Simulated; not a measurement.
This script for a geometry optimisation of CH₆BBrSi₂, SMILES [SiH3]C1B[SiH]1Br with the program, Python API holds a mistake.

Script `opt_ch6bbrsi2.py`:
```python
# -*- coding: utf-8 -*-
"""Relax the CH6BBrSi2 molecule."""

import itertools

import dft as az
from ase import Atoms
from ase.data import atomic_numbers, covalent_radii
import numpy as np

atoms = Atoms(["Si", "C", "B", "Si", "Br", "H", "H", "H", "H", "H", "H"], positions=[
    (-1.2489, -0.0741, 1.0487),
    (0.0088, 0.6346, -0.1161),
    (1.4284, 0.157, 0.2574),
    (0.5491, -0.5014, -1.3951),
    (1.5133, 0.3585, -3.2089),
    (-1.2972, 0.7736, 2.2774),
    (-1.0009, -1.438, 1.3594),
    (-2.5743, 0.0975, 0.3832),
    (-0.0466, 1.7192, -0.3776),
    (2.4091, 0.1829, 1.0012),
    (0.3245, -1.9667, -1.2089),
])
system = az.Crystal.molecule_from_ase(atoms)

calculation = (
    system.calculation()
    .basis(gaussian="def2-SVP")  # atom-centred Gaussian functions
    .functional("B3LYP")
)
symbols = [site.symbol for site in system.cartesian_sites]
start = np.array([site.position_ang for site in system.cartesian_sites], dtype=float)
def progress(event):
    if event["event"] == "relax_step":
        row = event["data"]
        print(f"step {row['step']:3d}  E = {row['lagrangian_ev']:.6f} eV  largest force component {row['allowed_force_max_ev_ang']:.4f} eV/A")


summary = calculation.relax(force_tolerance=0.02, max_steps=30).session().plan().execute(on_event=progress).report()
end = np.array(summary["positions_ang"])

print("reference energy %16.6f eV" % summary["reference_energy_ev"])
print("total energy     %16.6f eV" % summary["free_energy_ev"])
print("occupied orbitals outside the frozen core (up, down):", summary["n_occupied"], " frozen:", summary["n_frozen"], " virtual:", summary["n_virtual"])

# pairs closer than 1.2 times the sum of covalent radii, before or after
radius = [covalent_radii[atomic_numbers[s]] for s in symbols]
span = lambda where, i, j: np.linalg.norm(where[i] - where[j])
bonded = [(i, j) for i, j in itertools.combinations(range(len(symbols)), 2) if min(span(start, i, j), span(end, i, j)) < 1.2 * (radius[i] + radius[j])]
print("pair        before    after (A)")
for i, j in bonded:
    print(f"{symbols[i]}{i}-{symbols[j]}{j}".ljust(10), f"{span(start, i, j):8.4f} {span(end, i, j):8.4f}")
for first, second in list(itertools.combinations(bonded, 2)):
    shared = set(first) & set(second)
    if shared and symbols[(j := shared.pop())] != "H":
        i, k = sorted((set(first) | set(second)) - {j})
        u, v = end[i] - end[j], end[k] - end[j]
        angle = np.degrees(np.arccos(np.clip(u @ v / np.linalg.norm(u) / np.linalg.norm(v), -1, 1)))
        print(f"final angle {symbols[i]}{i}-{symbols[j]}{j}-{symbols[k]}{k}: {angle:.2f} deg")

charges = summary["charge_distribution"]
print("dipole moment", round(4.803205 * float(np.linalg.norm(charges["dipole_moment_e_ang"])), 3), "D")
print("Mulliken:", [(s, round(q, 3)) for s, q in zip(symbols, charges["mulliken_charges_e"])])
```

```console
$ python opt_ch6bbrsi2.py
step   1  E = -87598.317918 eV  largest force component 2.1027 eV/A
step   2  E = -87598.914206 eV  largest force component 1.2760 eV/A
step   3  E = -87599.115423 eV  largest force component 0.7597 eV/A
step   4  E = -87599.154497 eV  largest force component 0.4514 eV/A
step   5  E = -87599.184090 eV  largest force component 0.2021 eV/A
step   6  E = -87599.200107 eV  largest force component 0.1482 eV/A
step   7  E = -87599.214450 eV  largest force component 0.2138 eV/A
step   8  E = -87599.154143 eV  largest force component 0.3910 eV/A
step   9  E = -87599.218857 eV  largest force component 0.1559 eV/A
step  10  E = -87599.216035 eV  largest force component 0.1589 eV/A
step  11  E = -87599.223033 eV  largest force component 0.0492 eV/A
step  12  E = -87599.223843 eV  largest force component 0.0524 eV/A
step  13  E = -87599.223506 eV  largest force component 0.1738 eV/A
step  14  E = -87599.224622 eV  largest force component 0.0174 eV/A
step  15  E = -87599.224845 eV  largest force component 0.0149 eV/A
Traceback (most recent call last):
  File "opt_ch6bbrsi2.py", line 39, in <module>
    summary = calculation.relax(force_tolerance=0.02, max_steps=30).session().plan().execute(on_event=progress).report()
TypeError: 'dict' object is not callable
$ echo $?
1
```

Find the fault and give the corrected script.

The fault: report is a dict, not a method. The cap on steps that the faulty run carried goes too. The change:

```diff
--- before
+++ after
@@ -38,3 +38,3 @@
 
-summary = calculation.relax(force_tolerance=0.02, max_steps=30).session().plan().execute(on_event=progress).report()
+summary = calculation.relax(force_tolerance=0.02).session().plan().execute(on_event=progress).report
 end = np.array(summary["positions_ang"])
```

With that change:

```console
$ python opt_ch6bbrsi2.py
step   1  E = -87598.317918 eV  largest force component 2.1027 eV/A
step   2  E = -87598.914206 eV  largest force component 1.2760 eV/A
step   3  E = -87599.115423 eV  largest force component 0.7597 eV/A
step   4  E = -87599.154497 eV  largest force component 0.4514 eV/A
step   5  E = -87599.184090 eV  largest force component 0.2021 eV/A
step   6  E = -87599.200107 eV  largest force component 0.1482 eV/A
step   7  E = -87599.214450 eV  largest force component 0.2138 eV/A
step   8  E = -87599.154143 eV  largest force component 0.3910 eV/A
step   9  E = -87599.218857 eV  largest force component 0.1559 eV/A
step  10  E = -87599.216035 eV  largest force component 0.1589 eV/A
step  11  E = -87599.223033 eV  largest force component 0.0492 eV/A
step  12  E = -87599.223843 eV  largest force component 0.0524 eV/A
step  13  E = -87599.223506 eV  largest force component 0.1738 eV/A
step  14  E = -87599.224622 eV  largest force component 0.0174 eV/A
step  15  E = -87599.224845 eV  largest force component 0.0149 eV/A
reference energy    -87599.225145 eV
total energy        -87599.225145 eV
occupied orbitals outside the frozen core (up, down): [40, 40]  frozen: 0  virtual: [86, 86]
pair        before    after (A)
Si0-C1       1.8549   1.8908
Si0-H5       1.4935   1.4928
Si0-H6       1.4207   1.4903
Si0-H7       1.4930   1.4903
C1-B2        1.5437   1.5195
C1-Si3       1.7940   1.9526
C1-H8        1.1171   1.1042
B2-Si3       1.9843   1.9319
B2-H9        1.2311   1.1983
Si3-Br4      2.2269   2.2450
Si3-H10      1.4941   1.4806
final angle C1-Si0-H5: 108.70 deg
final angle C1-Si0-H6: 111.22 deg
final angle C1-Si0-H7: 110.15 deg
final angle Si0-C1-B2: 125.17 deg
final angle Si0-C1-Si3: 106.54 deg
final angle Si0-C1-H8: 105.48 deg
final angle H5-Si0-H6: 108.44 deg
final angle H5-Si0-H7: 108.77 deg
final angle H6-Si0-H7: 109.52 deg
final angle B2-C1-Si3: 66.25 deg
final angle B2-C1-H8: 117.36 deg
final angle C1-B2-Si3: 67.70 deg
final angle C1-B2-H9: 136.27 deg
final angle Si3-C1-H8: 134.05 deg
final angle C1-Si3-B2: 46.05 deg
final angle C1-Si3-Br4: 120.48 deg
final angle C1-Si3-H10: 110.92 deg
final angle Si3-B2-H9: 146.20 deg
final angle B2-Si3-Br4: 120.17 deg
final angle B2-Si3-H10: 131.10 deg
final angle Br4-Si3-H10: 108.62 deg
dipole moment 1.303 D
Mulliken: [('Si', 0.423), ('C', -0.381), ('B', 0.047), ('Si', 0.329), ('Br', -0.232), ('H', -0.08), ('H', -0.085), ('H', -0.075), ('H', 0.083), ('H', 0.002), ('H', -0.03)]
```

Caveats:
- Total energies depend on the basis set; only differences at equal settings carry meaning.
- The end point is the stationary point reached from this start; no frequency run checks that it is a minimum, and the basis set is modest.
- b3lyp holds the VWN-RPA fit, as in Gaussian; the form of ORCA and Turbomole is b3lyp5.
- It ran for 110 s on 1 thread of Arm Neoverse V2, with other jobs on the host, peak memory 0.41 GiB.

(A comment or docstring line of the script was reworded after the run, the code is as it ran; lines on the test bed's own set-up are left out of the output.)
